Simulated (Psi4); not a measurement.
# C3H5Br (SMILES C=CCBr) at BHLYP/6-31G(d) (spherical functions)

What is the vertical singlet–triplet gap of C3H5Br at BHLYP/6-31G* (spherical functions)? 

Program for the calculation: Psi4 1.11.

7 further runs of the same task are left out: 5 that didn't finish, 2 set aside as unsound or not needed.

**1. The structure to begin with**

C3H5Br: 9 atoms, total charge 0, spin state singlet. SMILES: `C=CCBr`. The coordinates come from a PBE0-D4/def2-TZVP relaxation. This is one conformer, not always the lowest.

Bond lengths: C1–C2 1.326 Å, C2–C3 1.478 Å, C3–Br4 1.962 Å, C1–H5 1.083 Å, C1–H6 1.085 Å, C2–H7 1.086 Å, C3–H8 1.088 Å, C3–H9 1.089 Å. Some angles: C1–C2–C3 123.4°, C2–C3–Br4 110.8°, C1–C2–H7 120.3°, C3–C2–H7 116.3°, C2–C1–H5 121.5°, C2–C1–H6 121.4°, C2–C3–H8 112.4°, C2–C3–H9 112.6°, Br4–C3–H8 106.1°, Br4–C3–H9 104.4°.

**2. Energy and forces at BHLYP/6-31G(d) (spherical functions)**

Input file c3h5br.xyz:

```xyz
9
C3H5Br
C     -0.305200     1.320240    -0.458070
C      0.342750     0.164230    -0.422840
C      0.141850    -0.848590     0.635190
Br    -0.595010    -2.504330    -0.115360
H     -0.120070     2.048660    -1.238240
H     -1.044080     1.578130     0.294020
H      1.069630    -0.080720    -1.192280
H     -0.565270    -0.521580     1.394200
H      1.075430    -1.156050     1.103410
```

Input file c3h5br_ase.py:

```python
import numpy as np
from ase.calculators.psi4 import Psi4
from ase.io import read

atoms = read('c3h5br.xyz')
calc = Psi4(atoms=atoms, method='bhhlyp', basis='6-31G*', memory='2200MB', num_threads=1, charge=0, multiplicity=1, label='psi4-calc', reference='rks')
calc.psi4.set_options({'puream': True, 'e_convergence': 1e-09, 'd_convergence': 1e-08, 'scf_type': 'pk', 'dft_radial_points': 99, 'dft_spherical_points': 590})
atoms.calc = calc

forces = atoms.get_forces()
print(f'energy: {atoms.get_potential_energy():.6f} eV')
print('forces / eV A^-1')
print(np.round(forces, 5))
```

Run with:

```
python c3h5br_ase.py
```

psi4-calc.dat:

```text
[...]
  Running in c1 symmetry.
[...]
  Nuclear repulsion =  218.624762310607196
[...]
  Multiplicity = 1
[...]
  Nalpha       = 29
  Nbeta        = 29
[...]
    Number of basis functions: 84
[...]
   @RKS iter   1: -2690.74013197591830   -1.81073e+00   1.61531e-02 DIIS/ADIIS
[...]
   @RKS iter  12: -2691.05978540253500    3.18323e-12   2.07412e-09 DIIS
[...]
    Orbital Energies [Eh]
    ---------------------
    Doubly Occupied:
       1A   -485.557945     2A    -63.520265     3A    -57.164290
       4A    -57.161459     5A    -57.161416     6A    -10.650681
       7A    -10.608538     8A    -10.597713     9A     -9.135746
      10A     -6.883402    11A     -6.872238    12A     -6.872051
      13A     -2.836532    14A     -2.832921    15A     -2.832761
      16A     -2.822922    17A     -2.822921    18A     -0.945352
      19A     -0.869895    20A     -0.767249    21A     -0.659247
      22A     -0.566645    23A     -0.523951    24A     -0.491252
      25A     -0.444256    26A     -0.434738    27A     -0.336614
      28A     -0.328213    29A     -0.314358
[...]
  @RKS Final Energy: -2691.05978540253500
   => Energetics <=
    Nuclear Repulsion Energy =            218.6247623106071956
    One-Electron Energy =               -4173.7544112392024545
    Two-Electron Energy =                1320.0015202292736376
    DFT Exchange-Correlation Energy =     -55.9316567032134984
    Empirical Dispersion Energy =           0.0000000000000000
    VV10 Nonlocal Energy =                  0.0000000000000000
    Total Energy =                      -2691.0597854025349989
[...]
 Multipole Moments:
 ------------------------------------------------------------------------------------
     Multipole            Electronic (a.u.)      Nuclear  (a.u.)        Total (a.u.)
 ------------------------------------------------------------------------------------
 L = 1.  Multiply by 2.5417464519 to convert [e a0] to [Debye]
 Dipole X            :         -3.6966985            4.0200005            0.3233020
 Dipole Y            :        -16.1987236           16.9904968            0.7917732
 Dipole Z            :         -0.6772792            0.9462674            0.2689882
 Magnitude           :                                                    0.8965398
[...]
  -Total Gradient:
     Atom            X                  Y                   Z
    ------   -----------------  -----------------  -----------------
       1        0.000050107037    -0.000168397423    -0.000228004799
       2       -0.001892243549    -0.004917098125     0.005139599533
       3       -0.002027789519    -0.000595962739    -0.007130112945
       4        0.001883942948     0.004308393921     0.001286853126
       5        0.001094033949     0.002633343247    -0.003306074105
       6       -0.002916525498     0.000395589210     0.003413336422
       7        0.003138696475    -0.001083265527    -0.003450226972
       8       -0.003391336442     0.001212696596     0.002880720256
       9        0.004061280914    -0.001789100347     0.001395934066
[...]
```

Standard output:

```text
energy: -73227.466635 eV
forces / eV A^-1
[[-0.00258  0.00866  0.01172]
 [ 0.0973   0.25285 -0.26429]
 [ 0.10427  0.03065  0.36665]
 [-0.09688 -0.22155 -0.06617]
 [-0.05626 -0.13541  0.17001]
 [ 0.14997 -0.02034 -0.17552]
 [-0.1614   0.0557   0.17742]
 [ 0.17439 -0.06236 -0.14813]
 [-0.20884  0.092   -0.07178]]
```

It took 30 s on 1 thread of Intel Xeon Platinum 8259CL at 2.50GHz (Skylake/Cascade Lake), shared host; peak memory 1.3 GiB.

**3. The triplet: a single-point energy at UBHLYP/6-31G(d) (spherical functions)**

Input file run.py:

```python
import psi4

psi4.set_memory('2200 MB')
psi4.set_num_threads(1)
psi4.set_output_file('psi4.out', False)

m = psi4.geometry("""
0 3
C     -0.57674441     2.49489202    -0.86562685
C      0.64770363     0.31034972    -0.79905179
C      0.26805765    -1.60360269     1.20033514
Br    -1.12440594    -4.73249783    -0.21799881
H     -0.22689942     3.87140632    -2.33993448
H     -1.97302525     2.98223349     0.55561728
H      2.02130775    -0.15253869    -2.25308266
H     -1.06820549    -0.98564335     2.63465616
H      2.03226817    -2.18461789     2.08514270
units bohr
symmetry c1
""")

options = {'basis': '6-31G*', 'reference': 'uks', 'puream': True, 'e_convergence': 1e-09, 'd_convergence': 1e-08, 'scf_type': 'pk', 'dft_radial_points': 99, 'dft_spherical_points': 590, 'maxiter': 100}
psi4.set_options(options)

energy_value, wavefunction = psi4.energy('BHHLYP', return_wfn=True)
psi4.oeprop(wavefunction, 'MAYER_INDICES', 'WIBERG_LOWDIN_INDICES', 'LOWDIN_CHARGES', title='BHHLYP')
print(f'total energy {energy_value:.8f} hartree = {energy_value * 27.211386:.5f} eV')
for k, v in sorted(psi4.core.scalar_variables().items()):
    print(f'{k:45s} {v:18.10f}')
```

Run with:

```
python run.py
```

psi4.out:

```text
[...]
  Running in c1 symmetry.
[...]
  Nuclear repulsion =  218.624762256805212
[...]
  Multiplicity = 3
[...]
  Nalpha       = 30
  Nbeta        = 28
[...]
    Number of basis functions: 84
[...]
   @UKS iter   1: -2690.43876679603818   -1.50937e+00   1.64113e-02 ADIIS/DIIS
[...]
   @UKS iter  18: -2690.90795444340984   -1.04592e-11   8.15118e-09 DIIS
[...]
   @S^2 Observed:                2.011478785E+00
[...]
    Orbital Energies [Eh]
    ---------------------
    Alpha Occupied:
       1A   -485.551632     2A    -63.513959     3A    -57.158420
       4A    -57.155148     5A    -57.155015     6A    -10.645294
       7A    -10.611319     8A    -10.599481     9A     -9.129997
      10A     -6.878342    11A     -6.866379    12A     -6.865957
      13A     -2.830736    14A     -2.827154    15A     -2.826841
      16A     -2.816927    17A     -2.816924    18A     -0.966738
      19A     -0.888161    20A     -0.776307    21A     -0.674608
      22A     -0.575896    23A     -0.531408    24A     -0.504650
      25A     -0.460671    26A     -0.439936    27A     -0.396315
      28A     -0.328362    29A     -0.325434    30A     -0.167683
    Alpha Virtual:
[...]
  @UKS Final Energy: -2690.90795444340984
   => Energetics <=
    Nuclear Repulsion Energy =            218.6247622568052122
    One-Electron Energy =               -4173.7087648861052003
    Two-Electron Energy =                1320.1329690104209931
    DFT Exchange-Correlation Energy =     -55.9569208245306484
    Empirical Dispersion Energy =           0.0000000000000000
    VV10 Nonlocal Energy =                  0.0000000000000000
    Total Energy =                      -2690.9079544434093805
[...]
 Multipole Moments:
 ------------------------------------------------------------------------------------
     Multipole            Electronic (a.u.)      Nuclear  (a.u.)        Total (a.u.)
 ------------------------------------------------------------------------------------
 L = 1.  Multiply by 2.5417464519 to convert [e a0] to [Debye]
 Dipole X            :         -3.6398417            4.0200005            0.3801588
 Dipole Y            :        -16.0449719           16.9904968            0.9455249
 Dipole Z            :         -0.7195077            0.9462674            0.2267597
 Magnitude           :                                                    1.0440106
[...]
```

The script printed:

```text
total energy -2690.90795444 hartree = -73223.33504 eV
CURRENT ENERGY                                  -2690.9079544434
CURRENT REFERENCE ENERGY                        -2690.9079544434
DD SOLVATION ENERGY                                 0.0000000000
DFT FUNCTIONAL TOTAL ENERGY                     -2690.9079544434
DFT TOTAL ENERGY                                -2690.9079544434
DFT VV10 ENERGY                                     0.0000000000
DFT XC ENERGY                                     -55.9569208245
GRID ELECTRONS ALPHA                               29.9999993938
GRID ELECTRONS BETA                                27.9999995350
GRID ELECTRONS TOTAL                               57.9999989288
NUCLEAR REPULSION ENERGY                          218.6247622568
ONE-ELECTRON ENERGY                             -4173.7087648861
PCM POLARIZATION ENERGY                             0.0000000000
PE ENERGY                                           0.0000000000
SCF ITERATION ENERGY                            -2690.9079544434
SCF ITERATIONS                                     18.0000000000
SCF TOTAL ENERGY                                -2690.9079544434
TWO-ELECTRON ENERGY                              1320.1329690104
XC GRID RADIAL POINTS                              99.0000000000
XC GRID SPHERICAL POINTS                          590.0000000000
XC GRID TOTAL POINTS                           494038.0000000000
```

Wall time 40 s (1 thread of Intel Xeon Platinum 8259CL at 2.50GHz (Skylake/Cascade Lake), shared host); peak memory 1.3 GiB.

**4. What came out**

At BHLYP/6-31G* (spherical functions):

```
                                        quantity           value
                           singlet: total energy  -2691.05979 Eh
                          singlet: dipole moment          2.28 D
                            singlet: HOMO energy        -8.55 eV
                            singlet: LUMO energy         0.67 eV
                          singlet: HOMO–LUMO gap         9.22 eV
               singlet: largest force on an atom      0.382 eV/Å
                           triplet: total energy  -2690.90795 Eh
                          triplet: dipole moment          2.65 D
     triplet: HOMO energy (highest over α and β)        -4.56 eV
      triplet: LUMO energy (lowest over α and β)        -3.00 eV
                                   triplet: ⟨S²⟩           2.011
vertical energy of the triplet above the singlet        4.132 eV
```

What this shows: At this shape the triplet lies 4.13 eV (399 kJ/mol) above the singlet. The largest force (singlet) is 0.38 eV/Å: the shape isn't a stationary point for this species at this level.
